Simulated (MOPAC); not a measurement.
**C4H12OSi (Si(OMe)Me3) at PM6-D3H4X (COSMO water)**

Aim: the energy difference between two shapes of C4H12OSi (Si(OMe)Me3) at PM6-D3H4X (COSMO water), from 2 runs. 

The calculation is run with MOPAC 23.2.5.

4 further runs of the same task are left out: 1 that didn't finish, 3 set aside as unsound or not needed.

## Step 1: Starting point

The species is C4H12OSi (18 atoms), meant as a singlet with charge 0. As SMILES, `CO[Si](C)(C)C`. Geometry: relaxed at GFN2-xTB. This is one conformer, not always the lowest.

Some bond lengths: Si1–O2 1.638 Å, O2–C3 1.396 Å, Si1–C7 1.911 Å, Si1–C11 1.911 Å, Si1–C15 1.896 Å, C3–H4 1.093 Å, C3–H5 1.091 Å, C3–H6 1.093 Å, C7–H8 1.087 Å, C7–H9 1.087 Å, C7–H10 1.085 Å, C11–H12 1.087 Å, C11–H13 1.085 Å, C11–H14 1.087 Å, C15–H16 1.085 Å, C15–H17 1.085 Å. Some angles: Si1–O2–C3 128.6°, O2–Si1–C7 111.4°, O2–Si1–C11 111.5°, O2–Si1–C15 101.9°, C7–Si1–C11 108.4°, C7–Si1–C15 111.8°, C11–Si1–C15 111.7°, O2–C3–H4 110.9°, O2–C3–H5 107.9°, O2–C3–H6 111.0°.

## Step 2: The energy at PM6-D3H4X (COSMO water)

job.mop

```
PM6-D3H4X 1SCF EPS=78.4 THREADS=1 AUX(PRECISION=6)
Si(OMe)Me3

Si    -0.136310 1    -0.229530 1    -0.222370 1
O     -0.126390 1    -0.186740 1     1.415080 1
C      0.440150 1     0.771020 1     2.258670 1
H      1.517880 1     0.847170 1     2.095040 1
H      0.255160 1     0.462380 1     3.288310 1
H     -0.009090 1     1.753030 1     2.092650 1
C      1.637790 1    -0.254230 1    -0.931350 1
H      2.228570 1    -1.043300 1    -0.474040 1
H      2.153860 1     0.685540 1    -0.751710 1
H      1.641360 1    -0.424460 1    -2.002980 1
C     -1.058640 1     1.273400 1    -0.958040 1
H     -2.046250 1     1.377930 1    -0.516620 1
H     -1.190270 1     1.178490 1    -2.031110 1
H     -0.521480 1     2.201720 1    -0.779000 1
C     -1.054500 1    -1.852340 1    -0.565050 1
H     -2.047950 1    -1.845120 1    -0.129950 1
H     -0.522770 1    -2.704030 1    -0.155030 1
H     -1.161120 1    -2.010930 1    -1.632510 1
```

Command:

```console
$ mopac job.mop
```

job.out:

```text
MOPAC v23.2.5
PM6-D3H4X CALCULATION RESULTS
[...]
           Empirical Formula: C4 H12 O Si  =    18 atoms
      MOLECULAR POINT GROUP   :   Cs
[...]
     SCF FIELD WAS ACHIEVED
[...]
          FINAL HEAT OF FORMATION =        -81.63933 KCAL/MOL =    -341.57897 KJ/MOL
          VAN DER WAALS AREA      =        156.46 SQUARE ANGSTROMS
          DIELECTRIC ENERGY       =         -0.18831 EV
          COSMO AREA              =        156.46 SQUARE ANGSTROMS
          COSMO VOLUME            =        154.95 CUBIC ANGSTROMS
          IONIZATION POTENTIAL    =         10.045996 EV
          HOMO LUMO ENERGIES (EV) =        -10.046  0.981
          NO. OF FILLED LEVELS    =         19
          MOLECULAR WEIGHT        =        104.2237         POINT GROUP:  Cs
[...]
                             CARTESIAN COORDINATES
   1   Si       -0.136310000    -0.229530000    -0.222370000
   2    O       -0.126390000    -0.186740000     1.415080000
   3    C        0.440150000     0.771020000     2.258670000
   4    H        1.517880000     0.847170000     2.095040000
   5    H        0.255160000     0.462380000     3.288310000
   6    H       -0.009090000     1.753030000     2.092650000
   7    C        1.637790000    -0.254230000    -0.931350000
   8    H        2.228570000    -1.043300000    -0.474040000
   9    H        2.153860000     0.685540000    -0.751710000
  10    H        1.641360000    -0.424460000    -2.002980000
  11    C       -1.058640000     1.273400000    -0.958040000
  12    H       -2.046250000     1.377930000    -0.516620000
  13    H       -1.190270000     1.178490000    -2.031110000
[...]
              NET ATOMIC CHARGES AND DIPOLE CONTRIBUTIONS
  ATOM NO.   TYPE          CHARGE      No. of ELECS.   s-Pop       p-Pop       d-Pop
    1         Si           0.552994        3.4470     1.07919     1.40669     0.96113
    2          O          -0.482500        6.4825     1.67776     4.80474
    3          C          -0.130113        4.1301     1.08044     3.04967
    4          H           0.141243        0.8588     0.85876
    5          H           0.147354        0.8526     0.85265
    6          H           0.142208        0.8578     0.85779
    7          C          -0.647275        4.6473     1.07401     3.57327
    8          H           0.170465        0.8295     0.82953
    9          H           0.171854        0.8281     0.82815
   10          H           0.176999        0.8230     0.82300
   11          C          -0.646937        4.6469     1.07404     3.57289
   12          H           0.170409        0.8296     0.82959
[...]
 DIPOLE           X         Y         Z       TOTAL
 POINT-CHG.     1.050     1.769     0.374     2.091
 HYBRID        -0.034    -0.057    -0.197     0.208
 SUM            1.017     1.712     0.178     1.999
[...]
 * JOB ENDED NORMALLY *
[...]
```

Run time: 0.06 s. Hardware: 1 thread of Arm Neoverse N1, shared host.

## Step 3: The distorted shape at the same level

c4h12osi.mop

```
1scf eps=78.4 pm6-d3h4x aux(precision=6) threads=1
C4H12OSi energy

Si    -0.151011 1    -0.234692 1    -0.178854 1
O     -0.053136 1    -0.179814 1     1.352681 1
C      0.472777 1     0.827496 1     2.166516 1
H      1.492792 1     0.894500 1     2.119497 1
H      0.222373 1     0.503613 1     3.284714 1
H     -0.033847 1     1.777876 1     2.083021 1
C      1.661896 1    -0.140810 1    -1.027196 1
H      2.292634 1    -1.069543 1    -0.486512 1
H      2.207972 1     0.740243 1    -0.741632 1
H      1.671766 1    -0.443790 1    -2.022703 1
C     -0.950569 1     1.214942 1    -0.919832 1
H     -2.010824 1     1.392400 1    -0.526880 1
H     -1.198515 1     1.169396 1    -2.036691 1
H     -0.518271 1     2.222693 1    -0.763630 1
C     -1.078738 1    -1.846414 1    -0.489429 1
H     -2.058178 1    -1.918243 1    -0.127678 1
H     -0.497052 1    -2.652332 1    -0.193766 1
H     -1.197376 1    -1.938862 1    -1.687367 1
```

Command:

```console
$ mopac c4h12osi.mop
```

c4h12osi.out:

```text
MOPAC v23.2.5
PM6-D3H4X CALCULATION RESULTS
[...]
           Empirical Formula: C4 H12 O Si  =    18 atoms
      MOLECULAR POINT GROUP   :   C1
[...]
     SCF FIELD WAS ACHIEVED
[...]
          FINAL HEAT OF FORMATION =        -53.80536 KCAL/MOL =    -225.12163 KJ/MOL
          VAN DER WAALS AREA      =        156.11 SQUARE ANGSTROMS
          DIELECTRIC ENERGY       =         -0.21536 EV
          COSMO AREA              =        156.11 SQUARE ANGSTROMS
          COSMO VOLUME            =        154.11 CUBIC ANGSTROMS
          IONIZATION POTENTIAL    =          9.647135 EV
          HOMO LUMO ENERGIES (EV) =         -9.647  0.966
          NO. OF FILLED LEVELS    =         19
          MOLECULAR WEIGHT        =        104.2237         POINT GROUP:  C1
[...]
                             CARTESIAN COORDINATES
   1   Si       -0.151011000    -0.234692000    -0.178854000
   2    O       -0.053136000    -0.179814000     1.352681000
   3    C        0.472777000     0.827496000     2.166516000
   4    H        1.492792000     0.894500000     2.119497000
   5    H        0.222373000     0.503613000     3.284714000
   6    H       -0.033847000     1.777876000     2.083021000
   7    C        1.661896000    -0.140810000    -1.027196000
   8    H        2.292634000    -1.069543000    -0.486512000
   9    H        2.207972000     0.740243000    -0.741632000
  10    H        1.671766000    -0.443790000    -2.022703000
  11    C       -0.950569000     1.214942000    -0.919832000
  12    H       -2.010824000     1.392400000    -0.526880000
  13    H       -1.198515000     1.169396000    -2.036691000
[...]
              NET ATOMIC CHARGES AND DIPOLE CONTRIBUTIONS
  ATOM NO.   TYPE          CHARGE      No. of ELECS.   s-Pop       p-Pop       d-Pop
    1         Si           0.458140        3.5419     1.05377     1.39807     1.09001
    2          O          -0.387580        6.3876     1.63716     4.75042
    3          C          -0.143339        4.1433     1.07738     3.06596
    4          H           0.140965        0.8590     0.85904
    5          H           0.162191        0.8378     0.83781
    6          H           0.151041        0.8490     0.84896
    7          C          -0.636160        4.6362     1.09454     3.54162
    8          H           0.159837        0.8402     0.84016
    9          H           0.156597        0.8434     0.84340
   10          H           0.153301        0.8467     0.84670
   11          C          -0.631230        4.6312     1.08656     3.54467
   12          H           0.171565        0.8284     0.82844
[...]
 DIPOLE           X         Y         Z       TOTAL
 POINT-CHG.     0.061     1.937     1.409     2.396
 HYBRID        -0.142    -0.262    -0.339     0.451
 SUM           -0.081     1.675     1.070     1.989
[...]
 * JOB ENDED NORMALLY *
[...]
```

It took 0.06 s on 1 thread of Arm Neoverse N1, shared host.

## Step 4: Results

At PM6-D3H4X (COSMO water):

```
                              quantity           value
            first shape: dipole moment          2.00 D
              first shape: HOMO energy       -10.05 eV
              first shape: LUMO energy         0.98 eV
            first shape: HOMO–LUMO gap        11.03 eV
        first shape: heat of formation  -81.6 kcal/mol
        distorted shape: dipole moment          1.99 D
          distorted shape: HOMO energy        -9.65 eV
          distorted shape: LUMO energy         0.97 eV
        distorted shape: HOMO–LUMO gap        10.61 eV
    distorted shape: heat of formation  -53.8 kcal/mol
energy change with the atoms displaced        1.207 eV
```

**Reading.** With the atoms displaced the energy rises by 1.21 eV (116 kJ/mol). The first shape isn't relaxed at this level, so the change isn't measured from a minimum.
